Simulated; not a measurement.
# Cu2Sn: from a guess to a relaxed structure

Aim: relax a trial structure of Cu2Sn and see where it ends.

Computed with an electronic-structure code (DFT PBE, scalar-relativistic, plane waves, PAW, unless a step's input says otherwise).

3 further runs of the same task are left out: 2 that didn't finish, 1 set aside as unsound or not needed.

## (1) The starting structure

Symmetry: P-3m1, No. 164, trigonal system. Conventional cell: a = 3.698 Å, b = 3.698 Å, c = 9.057 Å, α = 90.00°, β = 90.00°, γ = 120.00°. Cu (site symmetry 3m) has 4 Cu at 2.26 Å as nearest neighbours. Around Cu (site symmetry 3m) lie 3 Sn at 2.26 Å and 1 Cu at 2.26 Å. Sn (site symmetry 3m) has 3 Cu at 2.26 Å and 1 Sn at 2.26 Å as nearest neighbours.

Structure file:

```xyz
6
Lattice="3.6976 0.0000 0.0000 -1.8488 3.2023 0.0000 0.0000 0.0000 9.0574" Properties=species:S:1:pos:R:3 pbc="T T T"
Cu    0.0000    2.1348    4.9061
Cu    1.8488    1.0674    1.8869
Cu    0.0000    2.1348    7.1704
Cu    1.8488    1.0674    4.1513
Sn    0.0000    0.0000    7.9252
Sn    0.0000    0.0000    1.1322
```

The start is an ordering of an alloy on its end members' structure types: elements ordered on the sites of the Ge type, Cu/Sn on Ge (P-3m1, No. 164).

## (2) Probe: one point on a coarse mesh

File input.yaml:

```yaml
crystal:
  lattice:
    - [3.697648, 0.0, 0.0]
    - [-1.848824, 3.2022571, 0.0]
    - [0.0, 0.0, 9.05735084]
  atoms:
    - { symbol: Cu, position: [0.33333333, 0.66666667, 0.54166667] }
    - { symbol: Cu, position: [0.66666667, 0.33333333, 0.20833333] }
    - { symbol: Cu, position: [0.33333333, 0.66666667, 0.79166667] }
    - { symbol: Cu, position: [0.66666667, 0.33333333, 0.45833333] }
    - { symbol: Sn, position: [0.0, 0.0, 0.875] }
    - { symbol: Sn, position: [0.0, 0.0, 0.125] }
basis:
  ecutwfc: 420
kpoints:
  mp_grid: { grid: [6, 6, 2] }
hamiltonian:
  xc: pbe
scf:
  occupations: { method: gaussian, width: 0.1 }
  lower_state_search: "off"
output:
  forces: true
  stress: true
  eigenvalues: true
```

The run is started by

```sh
$ dft run input.yaml --threads 1 --pin off --max-ram 2560MiB --backend cpu --events-out ev --progress --plain --runs-dir out
```

The log of the run, shortened:

```text
[...]
SCF converged after 9 iterations
Free energy (F): -38540.680580 eV
[...]
E sigma→0 (E₀):  -38540.670099 eV
Entropy (-TS):   -0.020960 eV (-3.493 meV/atom)
Fermi energy:    12.352528 eV
[...]
--- Forces (eV/Å), atoms counted from 1 ---
  atom   1  Cu    -0.00000000    -0.00000000    -0.29562156
  atom   2  Cu     0.00000000     0.00000000     2.64430884
  atom   3  Cu    -0.00000000    -0.00000000    -2.64430884
  atom   4  Cu     0.00000000     0.00000000     0.29562156
  atom   5  Sn    -0.00000000    -0.00000000    -6.17062092
  atom   6  Sn     0.00000000     0.00000000     6.17062092
[...]
--- Stress (GPa, compression-positive) ---
       29.876121       0.000000       0.000000
       -0.000000      29.876121       0.000000
        0.000000       0.000000      45.779500
  P = ⅓ Tr σ = 35.1772 GPa (351.772 kbar)
--- Band table (eV; the first three rows and the last of 14) ---
[...]
```

It took 3.1 s on 1 thread of Intel Xeon 6975P-C (Granite Rapids), shared host; peak memory 0.46 GiB.

From the probe: pressure 35.2 GPa, largest force 6.17 eV/Å, gap on this mesh none (metal). A cheap, loose relaxation comes first.

[end of part 1 of 3]
